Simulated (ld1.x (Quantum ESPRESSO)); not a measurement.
**Osmium: generating and testing an RRKJ potential**

Aim: build the potential from the settings below, then test how well it stands in for the atom: other configurations, scattering, ghost states and the plane-wave cutoff that it needs.

The numbers are computed with ld1.x (Quantum ESPRESSO) 7.5 (PBE, scalar-relativistic, spin-unpolarised reference atom).

## Step 1: Starting point

The settings as typed:

- element: osmium (Os, Z = 76)
- type: norm-conserving RRKJ (Kleinman–Bylander form)
- frozen core: [Xe] 4f14
- valence charge: 8
- reference configuration: 5d6 6s2 6p0
- partial waves: 6s (bound): rc 2.75 bohr; 6p (bound, empty): rc 3.60 bohr; 5f channel at 0.1 Ry: rc 3.65 bohr; 5d (bound): rc 1.55 bohr
- local potential: the d channel
- core correction: Bessel-smoothed model core inside 0.80 bohr

## Step 2: Generation

File Os.in:

```
 &input
   title='Os', zed=76., rel=1, dft='PBE', iswitch=3,
   config='[Xe] 4f14 5d6 5f-2 6s2 6p0',
   nld=4, rlderiv=3.95, eminld=-2.0, emaxld=5.0, deld=0.02
 /
 &inputp
   pseudotype=2, tm=.false., rho0=0.001, lloc=2,
   nlcc=.true., new_core_ps=.true., rcore=0.80,
   file_pseudopw='Os.UPF', file_wfcaegen='ae.wfc', file_wfcncgen='nc.wfc', file_beta='beta', file_chi='chi'
 /
4
6S  1  0   2.00   0.00  2.75  2.75  0.0
6P  2  1   0.00   0.00  3.60  3.60  0.0
5F  4  3  -2.00   0.10  3.65  3.65  0.0
5D  3  2   6.00   0.00  1.55  1.55  0.0
 &test
   configts(1)='5d6 6s2 6p0'
 /
```

The run is started by

```
$ ld1.x < Os.in > Os.out
```

What the program wrote to Os.out (without the banner and most projector matrices):

```text
     Program LD1 v.7.5
     --------------------------- All-electron run ----------------------------

     Os
     scalar relativistic calculation

     atomic number is 76.00
     dft =PBE   lsd =0 sic =0 latt =0  beta=0.20 tr2=1.0E-14
     Exchange-correlation= PBE
                           (   1   4   3   4   0   0   0)
     mesh =1275 r(mesh) =  98.91557 a.u. xmin = -7.00 dx = 0.01250
     1 Ry =  13.60569312 eV, c = 137.03599908

     n l     nl                  e(Ry)          e(Ha)          e(eV)
     1 0     1S 1( 2.00)     -5430.1462     -2715.0731    -73880.9027
     2 0     2S 1( 2.00)      -945.6987      -472.8494    -12866.8869
     2 1     2P 1( 6.00)      -823.3600      -411.6800    -11202.3830
     3 0     3S 1( 2.00)      -220.0785      -110.0393     -2994.3208
     3 1     3P 1( 6.00)      -184.1637       -92.0819     -2505.6750
     4 0     4S 1( 2.00)       -46.4449       -23.2225      -631.9155
     4 1     4P 1( 6.00)       -34.6678       -17.3339      -471.6795
     3 2     3D 1(10.00)      -144.0773       -72.0387     -1960.2717
     5 0     5S 1( 2.00)        -6.7289        -3.3645       -91.5514
     5 1     5P 1( 6.00)        -3.7366        -1.8683       -50.8392
     4 2     4D 1(10.00)       -20.0549       -10.0275      -272.8609
     4 3     4F 1(14.00)        -3.8204        -1.9102       -51.9789
     5 2     5D 1( 6.00)        -0.4597        -0.2299        -6.2549
     6 0     6S 1( 2.00)        -0.4518        -0.2259        -6.1465
     6 1     6P 1( 0.00)        -0.0933        -0.0466        -1.2693

     final scf error:  2.4E-15 reached in  25 iterations

     Etot =  -34507.716204 Ry,  -17253.858102 Ha, -469501.397054 eV

     Ekin =   38256.971299 Ry,   19128.485650 Ha,  520512.611316 eV
     Encl =  -85532.524044 Ry,  -42766.262022 Ha,-1163729.274172 eV
     Eh   =   13444.156886 Ry,    6722.078443 Ha,  182917.072883 eV
     Exc  =    -676.320346 Ry,    -338.160173 Ha,   -9201.807080 eV

     normalization and overlap integrals

     s(1S/1S) =  1.000000  <r> =   0.0177  <r2> =    0.0004  r(max) =   0.0110
     s(2S/2S) =  1.000000  <r> =   0.0749  <r2> =    0.0066  r(max) =   0.0636
     s(2P/2P) =  1.000000  <r> =   0.0673  <r2> =    0.0055  r(max) =   0.0520
     s(3S/3S) =  1.000000  <r> =   0.1939  <r2> =    0.0430  r(max) =   0.1794
     s(3P/3P) =  1.000000  <r> =   0.1945  <r2> =    0.0439  r(max) =   0.1772
     s(4S/4S) =  1.000000  <r> =   0.4318  <r2> =    0.2104  r(max) =   0.4042
     s(4P/4P) =  1.000000  <r> =   0.4594  <r2> =    0.2400  r(max) =   0.4250
     s(3D/3D) =  1.000000  <r> =   0.1762  <r2> =    0.0364  r(max) =   0.1450
     s(5S/5S) =  1.000000  <r> =   1.0059  <r2> =    1.1360  r(max) =   0.9110
     s(5P/5P) =  1.000000  <r> =   1.1696  <r2> =    1.5498  r(max) =   1.0323
     s(4D/4D) =  1.000000  <r> =   0.4890  <r2> =    0.2767  r(max) =   0.4357
     s(4F/4F) =  1.000000  <r> =   0.5565  <r2> =    0.3822  r(max) =   0.4042
     s(5D/5D) =  1.000000  <r> =   1.8168  <r2> =    3.9997  r(max) =   1.3590
     s(6S/6S) =  1.000000  <r> =   2.9803  <r2> =   10.1824  r(max) =   2.4763
     s(6P/6P) =  1.000000  <r> =   4.6965  <r2> =   26.2011  r(max) =   3.5582

     ------------------------ End of All-electron run ------------------------

     --------------------- Generating NC pseudopotential ---------------------

      Generating local pot.: lloc=2, matching radius rcloc =   1.5500

      Computing core charge for nlcc:

       r > 0.80 : true rho core
      Core charge pseudized with two Bessel functions
      Integrated core pseudo-charge :  33.02

      Wfc   6S  rcut= 2.771  Estimated cut-off energy=        6.02 Ry
      Using 4 Bessel functions for this wfc, rho(0) = 0.001
      This function has    0 nodes for 0 < r <    2.771

      Wfc   6P  rcut= 3.558  Estimated cut-off energy=       13.71 Ry
      This function has    0 nodes for 0 < r <    3.558

      Wfc   5F  rcut= 3.648  Estimated cut-off energy=       21.00 Ry
      This function has    0 nodes for 0 < r <    3.648

     ------------------- End of pseudopotential generation -------------------

     [... the all-electron block is printed once more ...]


     Computing logarithmic derivative in   3.95720
     Computing logarithmic derivative in   3.95720
     Computing the partial wave expansion
     R is outside the sphere for l=    0 j= 0.00
     R is outside the sphere for l=    1 j= 0.00
       no projector for channel:   2
     R is outside the sphere for l=    3 j= 0.00

     ---------------------- Testing the pseudopotential ----------------------

     Os
     scalar relativistic calculation

     atomic number is 76.00   valence charge is  8.00
     dft =PBE   lsd =0 sic =0 latt =0  beta=0.20 tr2=1.0E-14
     mesh =1275 r(mesh) =  98.91557 xmin = -7.00 dx = 0.01250

     n l     nl             e AE (Ry)        e PS (Ry)    De AE-PS (Ry)
     3 2     5D   1( 6.00)       -0.45972       -0.45972       -0.00000
     1 0     6S   1( 2.00)       -0.45176       -0.45176        0.00000
     2 1     6P   1( 0.00)       -0.09329       -0.09329        0.00000

     eps = 5.9E-15  iter = 21

     Etot =  -34507.716204 Ry,  -17253.858102 Ha, -469501.397054 eV
     Etotps =  -137.394737 Ry,     -68.697369 Ha,   -1869.350629 eV

     Ekin =      24.120339 Ry,      12.060170 Ha,     328.173931 eV
     Encl =     -74.559558 Ry,     -37.279779 Ha,   -1014.434471 eV
     Ehrt =      27.769506 Ry,      13.884753 Ha,     377.823376 eV
     Ecxc =    -115.674693 Ry,     -57.837347 Ha,   -1573.834377 eV
     (Ecc =    -106.907606 Ry,     -53.453803 Ha,   -1454.552084 eV)
     Epseu=       0.949669 Ry,       0.474835 Ha,      12.920911 eV

     ---------------------- End of pseudopotential test ----------------------
```

Run time: 3.4 s. Hardware: 1 thread of Neoverse-V1, shared host. This counts the later configuration tests of the new file too.

Partial waves on a coarse radial grid (AE all-electron, PS pseudo):

```
r (bohr)    5d AE   5d PS    6s AE   6s PS
   0.182   0.0821  0.0101  -0.0886  0.0145
   0.365  -0.3688  0.0744   0.1882  0.0299
   0.548  -0.1204  0.2159  -0.0944  0.0487
   0.730   0.2803  0.4103  -0.2967  0.0758
   0.912   0.5757  0.6025  -0.2736  0.1173
   1.095   0.7385  0.7394  -0.1170  0.1779
   1.277   0.7998  0.7993   0.0781  0.2569
   1.460   0.7976  0.7976   0.2610  0.3495
   1.642   0.7599  0.7599   0.4085  0.4442
   1.825   0.7045  0.7045   0.5177  0.5299
   2.007   0.6426  0.6426   0.5908  0.5958
   2.190   0.5796  0.5796   0.6343  0.6375
   2.372   0.5195  0.5195   0.6537  0.6557
   2.555   0.4630  0.4630   0.6549  0.6555
   2.738   0.4112  0.4112   0.6425  0.6425
   2.920   0.3645  0.3645   0.6202  0.6202
   3.102   0.3224  0.3224   0.5913  0.5913
   3.285   0.2846  0.2846   0.5579  0.5579
   3.468   0.2509  0.2509   0.5220  0.5220
   3.650   0.2212  0.2212   0.4853  0.4853
   3.832   0.1948  0.1948   0.4487  0.4487
   4.015   0.1715  0.1715   0.4127  0.4127
   4.198   0.1508  0.1508   0.3781  0.3781
   4.380   0.1328  0.1328   0.3455  0.3455
   4.562   0.1169  0.1169   0.3149  0.3149
   4.745   0.1029  0.1029   0.2861  0.2861
```

## Step 3: Transferability test

File Os.test.in:

```
 &input
   title='Os', zed=76., rel=1, dft='PBE', iswitch=2,
   config='[Xe] 4f14 5d6 5f-2 6s2 6p0'
 /
 &test
   file_pseudo='Os.UPF', nconf=8,
   configts(1)='5d6 6s2 6p0',
   configts(2)='5d6 6s1 6p0',
   configts(3)='5d6 6s0 6p0',
   configts(4)='5d5 6s0 6p0',
   configts(5)='5d6 6s0 6p1',
   configts(6)='5d6 6s0 6p2',
   configts(7)='5d5 6s2 6p0',
   configts(8)='5d5 6s2 6p1'
 /
```

The run is started by

```
$ ld1.x < Os.test.in > Os.test.out
```

Os.test.out, the pseudopotential blocks, each with the warnings that came before it:

```text
     ---------------------- Testing the pseudopotential ----------------------

     Os
     scalar relativistic calculation

     atomic number is 76.00   valence charge is  8.00
     dft =PBE   lsd =0 sic =0 latt =0  beta=0.20 tr2=1.0E-14
     mesh =1275 r(mesh) =  98.91557 xmin = -7.00 dx = 0.01250

     n l     nl             e AE (Ry)        e PS (Ry)    De AE-PS (Ry)
     3 2     5D   1( 6.00)       -0.45972       -0.45972       -0.00000
     1 0     6S   1( 2.00)       -0.45176       -0.45176        0.00000
     2 1     6P   1( 0.00)       -0.09329       -0.09329        0.00000

     eps = 2.9E-15  iter = 12

     Etot =  -34507.716204 Ry,  -17253.858102 Ha, -469501.397053 eV
     Etotps =  -137.394735 Ry,     -68.697368 Ha,   -1869.350603 eV

     Ekin =      24.120341 Ry,      12.060170 Ha,     328.173952 eV
     Encl =     -74.559557 Ry,     -37.279779 Ha,   -1014.434452 eV
     Ehrt =      27.769505 Ry,      13.884752 Ha,     377.823363 eV
     Ecxc =    -115.674693 Ry,     -57.837346 Ha,   -1573.834374 eV
     (Ecc =    -106.907606 Ry,     -53.453803 Ha,   -1454.552084 eV)
     Epseu=       0.949669 Ry,       0.474835 Ha,      12.920908 eV

     ---------------------- End of pseudopotential test ----------------------

     Warning: n=2, l=1 expected 0 nodes, found 1
     ---------------------- Testing the pseudopotential ----------------------

     Os
     [...]
     n l     nl             e AE (Ry)        e PS (Ry)    De AE-PS (Ry)
     3 2     5D   1( 6.00)       -1.03916       -1.03698       -0.00217
     1 0     6S   1( 1.00)       -0.96585       -0.96747        0.00161
     2 1     6P   1( 0.00)       -0.52175       -0.52175        0.00000

     eps = 2.6E-16  iter =  9

     Etot =  -34507.012330 Ry,  -17253.506165 Ha, -469491.820349 eV
     Etotps =  -136.689867 Ry,     -68.344933 Ha,   -1859.760382 eV
     dEtot_ae =       0.703875 Ry
     dEtot_ps =       0.704868 Ry,   Delta E=      -0.000993 Ry

     [...]
     ---------------------- End of pseudopotential test ----------------------

     ---------------------- Testing the pseudopotential ----------------------

     Os
     [...]
     n l     nl             e AE (Ry)        e PS (Ry)    De AE-PS (Ry)
     3 2     5D   1( 6.00)       -1.68483       -1.68062       -0.00420
     1 0     6S   1( 0.00)       -1.52855       -1.53277        0.00422
     2 1     6P   1( 0.00)       -1.01023       -1.01023        0.00000

     eps = 1.2E-16  iter =  7

     Etot =  -34505.769134 Ry,  -17252.884567 Ha, -469474.905810 eV
     Etotps =  -135.443423 Ry,     -67.721711 Ha,   -1842.801645 eV
     dEtot_ae =       1.947070 Ry
     dEtot_ps =       1.951312 Ry,   Delta E=      -0.004242 Ry

     [...]
     ---------------------- End of pseudopotential test ----------------------

     ---------------------- Testing the pseudopotential ----------------------

     Os
     [...]
     n l     nl             e AE (Ry)        e PS (Ry)    De AE-PS (Ry)
     3 2     5D   1( 5.00)       -2.57129       -2.57871        0.00741  !
     1 0     6S   1( 0.00)       -2.23706       -2.24061        0.00354
     2 1     6P   1( 0.00)       -1.62213       -1.62213        0.00000

     eps = 3.3E-16  iter =  9

     Etot =  -34503.648948 Ry,  -17251.824474 Ha, -469446.059215 eV
     Etotps =  -133.322220 Ry,     -66.661110 Ha,   -1813.941207 eV
     dEtot_ae =       4.067256 Ry
     dEtot_ps =       4.072515 Ry,   Delta E=      -0.005259 Ry

     [...]
     ---------------------- End of pseudopotential test ----------------------

     BEWARE! Errors in PS-KS equations
     Warning: n=1, l=0 expected 0 nodes, found 1
     ---------------------- Testing the pseudopotential ----------------------

     Os
     [...]
     n l     nl             e AE (Ry)        e PS (Ry)    De AE-PS (Ry)
     3 2     5D   1( 6.00)       -1.14365       -1.68062        0.53697  !
     1 0     6S   1( 0.00)       -1.03971       -1.35162        0.31191  !
     2 1     6P   1( 1.00)       -0.58007       -0.58007        0.00000

     eps = 1.5E-15  iter = 14

     Etot =  -34506.560705 Ry,  -17253.280353 Ha, -469485.675687 eV
     Etotps =  -136.023490 Ry,     -68.011745 Ha,   -1850.693861 eV
     dEtot_ae =       1.155499 Ry
     dEtot_ps =       1.371245 Ry,   Delta E=      -0.215746 Ry

     [...]
     ---------------------- End of pseudopotential test ----------------------

     BEWARE! Errors in PS-KS equations
     Warning: n=3, l=2 expected 0 nodes, found 1
     ---------------------- Testing the pseudopotential ----------------------

     Os
     [...]
     n l     nl             e AE (Ry)        e PS (Ry)    De AE-PS (Ry)
     3 2     5D   1( 6.00)       -0.68651       -1.68062        0.99411  !
     1 0     6S   1( 0.00)       -0.61347       -0.61347        0.00000
     2 1     6P   1( 2.00)       -0.20604       -0.20604        0.00000

     eps = 5.6E-15  iter = 26

     Etot =  -34506.947840 Ry,  -17253.473920 Ha, -469490.942921 eV
     Etotps =  -135.855498 Ry,     -67.927749 Ha,   -1848.408219 eV
     dEtot_ae =       0.768365 Ry
     dEtot_ps =       1.539237 Ry,   Delta E=      -0.770872 Ry

     [...]
     ---------------------- End of pseudopotential test ----------------------

     ---------------------- Testing the pseudopotential ----------------------

     Os
     [...]
     n l     nl             e AE (Ry)        e PS (Ry)    De AE-PS (Ry)
     3 2     5D   1( 5.00)       -1.19014       -1.19891        0.00877  !
     1 0     6S   1( 2.00)       -1.04202       -1.04007       -0.00195
     2 1     6P   1( 0.00)       -0.56681       -0.56681        0.00000

     eps = 9.3E-15  iter = 13

     Etot =  -34506.901985 Ry,  -17253.450992 Ha, -469490.319032 eV
     Etotps =  -136.576870 Ry,     -68.288435 Ha,   -1858.222984 eV
     dEtot_ae =       0.814220 Ry
     dEtot_ps =       0.817865 Ry,   Delta E=      -0.003645 Ry

     [...]
     ---------------------- End of pseudopotential test ----------------------

     BEWARE! Errors in PS-KS equations
     ---------------------- Testing the pseudopotential ----------------------

     Os
     [...]
     n l     nl             e AE (Ry)        e PS (Ry)    De AE-PS (Ry)
     3 2     5D   1( 5.00)       -0.70918       -1.19891        0.48972  !
     1 0     6S   1( 2.00)       -0.59522       -1.04007        0.44485  !
     2 1     6P   1( 1.00)       -0.17682       -0.17682        0.00000

     eps = 8.5E-15  iter = 29

     Etot =  -34507.267513 Ry,  -17253.633757 Ha, -469495.292301 eV
     Etotps =  -136.753692 Ry,     -68.376846 Ha,   -1860.628765 eV
     dEtot_ae =       0.448691 Ry
     dEtot_ps =       0.641043 Ry,   Delta E=      -0.192352 Ry

     [...]
     ---------------------- End of pseudopotential test ----------------------
```

3 tests gave no usable energy difference (5d6 6s0 6p1; 5d6 6s0 6p2; 5d5 6s2 6p1).

Excitation and ionisation energies from 5d6 6s2 6p0, with the error of the potential. A star marks tests that logged a warning. The frozen-core shift comes from a second all-electron run, not shown, with the core orbitals held at their reference shape; it is that run's ΔE less the relaxed one.

```csv
valence configuration,charge,ΔE all-electron (eV),error AE − PS (meV),frozen-core shift (meV)
5d6 6s1 6p0 *,+1,9.577,-14,+4.8
5d6 6s0 6p0,+2,26.491,-58,+16
5d5 6s0 6p0,+3,55.338,-72,+130
5d5 6s2 6p0,+1,11.078,-50,+36
```

## Step 4: Logarithmic derivatives

Taken from the files of the generation run. The phase is arctan(r·u′/u) with u = r·R, unwrapped, with energies in Ry. A pole is an energy at which the radial function vanishes at the test radius. The pseudo phase is shifted by a multiple of π to meet the all-electron one at the reference energy. Levels narrower than the energy grid can be missing from the poles. The last column is the largest difference on the grid between −1 and +1 Ry.

| channel | radius (bohr) | reference (Ry) | poles AE | poles PS | window around the reference with phases within 0.05 rad (Ry) | largest difference near zero (rad) |
| --- | --- | --- | --- | --- | --- | --- |
| s | 3.96 | -0.45 | -0.12, 3.20 | -0.12, 3.00 | below 1.1 | 0.015 |
| p | 3.96 | -0.09 | 0.67, 4.27 | -0.71, 0.68, 4.19 | -0.7 to 2.0 | 3.129 |
| d | 3.96 | -0.46 | -0.41, 2.07 | -0.41, 2.06 | below 3.6 | 0.004 |
| f | 3.96 | 0.10 | 1.80, 4.53 | 1.90 | below 2.2 | 0.024 |

Phases (rad) along the scan:

```
E (Ry)    p AE    p PS    s AE    s PS
 -2.00   1.378   4.519   1.366   1.366
 -1.52   1.343   4.484   1.317   1.317
 -1.04   1.278   4.417   1.194   1.193
 -0.56   1.100   1.109  -0.311  -0.311
 -0.08  -0.353  -0.352  -1.594  -1.594
  0.40  -1.455  -1.452  -1.767  -1.769
  0.88  -1.633  -1.629  -2.008  -2.023
  1.36  -1.759  -1.752  -3.288  -3.444
  1.84  -2.018  -1.994  -4.391  -4.429
  2.32  -3.594  -3.506  -4.587  -4.608
  2.80  -4.439  -4.435  -4.668  -4.688
  3.28  -4.596  -4.598  -4.720  -4.745
  3.76  -4.665  -4.669  -4.764  -4.806
  4.24  -4.710  -4.717  -4.815  -4.918
  4.72  -4.748  -4.760  -4.898  -5.534
```

## Step 5: Cutoff and ghost test in a Bessel basis

A separate test, outside the generator: the pseudo-atom's Hamiltonian at the reference potential is diagonalised in spherical Bessel functions j_l(qr) that vanish at 20 bohr, with q² up to the cutoff.

All-electron valence levels (Ry): 6s -0.4518, 6p -0.0933, 5d -0.4597. The lowest levels of each channel (Ry) by cutoff; the last column sums, over occupied levels, occupation times the distance from the level at 400 Ry. A positive value at high cutoff is not a bound level.

```csv
cutoff (Ry),s #1,s #2,p #1,p #2,f #1,d #1,Σ f·Δε (mRy)
8,-1.6906,-0.4450,-0.0930,0.0519,0.1127,-0.0508,2467.1
15,-3.4898,-0.4494,-0.1771,-0.0932,-10.9897,-0.2938,1000.3
25,-3.9265,-0.4517,-0.6710,-0.0933,-14.8736,-0.4401,118.0
35,-3.9371,-0.4518,-0.7075,-0.0933,-15.2174,-0.4588,5.5
40,-3.9377,-0.4518,-0.7080,-0.0933,-15.2276,-0.4594,2.1
55,-3.9395,-0.4518,-0.7088,-0.0933,-15.2402,-0.4595,1.2
60,-3.9397,-0.4518,-0.7091,-0.0933,-15.2405,-0.4596,0.7
80,-3.9398,-0.4518,-0.7095,-0.0933,-15.2497,-0.4597,0.1
400,-3.9399,-0.4518,-0.7095,-0.0933,-15.2515,-0.4597,0.0
```

The sum stays within 10 mRy from 35 Ry and within 1 mRy from 60 Ry. The sum leaves out empty levels, which can need more. Ghost test: ghost states, bound below the all-electron valence or empty levels of the same l: f at -207.5 eV, s at -53.6 eV, p at -9.7 eV.

## Step 6: What came out

```
                                                quantity                                           value
               cutoffs for 10 and 1 mRy, occupied levels                                 35 Ry and 60 Ry
                                            bound ghosts  f at -207.51 eV, s at -53.60 eV, p at -9.65 eV
                            largest test error (AE − PS)     -72 meV, for 5d5 6s0 6p0 (3 tests unsolved)
largest phase difference near zero energy, channels read                                       3.129 rad
```

**Reading.** It has a bound ghost (f, s, p), a state that the atom doesn't have, and that rules the file out. By total energies transferability is fair where solved: the largest error is 72 meV on 55.3 eV, for 5d5 6s0 6p0. That test lies far up in energy; among those under 40 eV, nearer to bonding, the largest error is 58 meV. Of the tests 3 gave no usable energy difference, which is a warning in itself. By its cutoff, 35 Ry for the looser tolerance, it is soft on the atom at that tolerance. The slowest occupied level is 5d: taken alone it needs 35 Ry to come within 1 mRy, against 18 Ry for 6s. Near zero energy the largest phase difference among the channels read is 3.13 rad, in the p channel. A step near π is an extra or missing state, not a misfit of shape. The pseudo curves have a pole with no partner nearby in the atom's: p at -0.71 Ry.
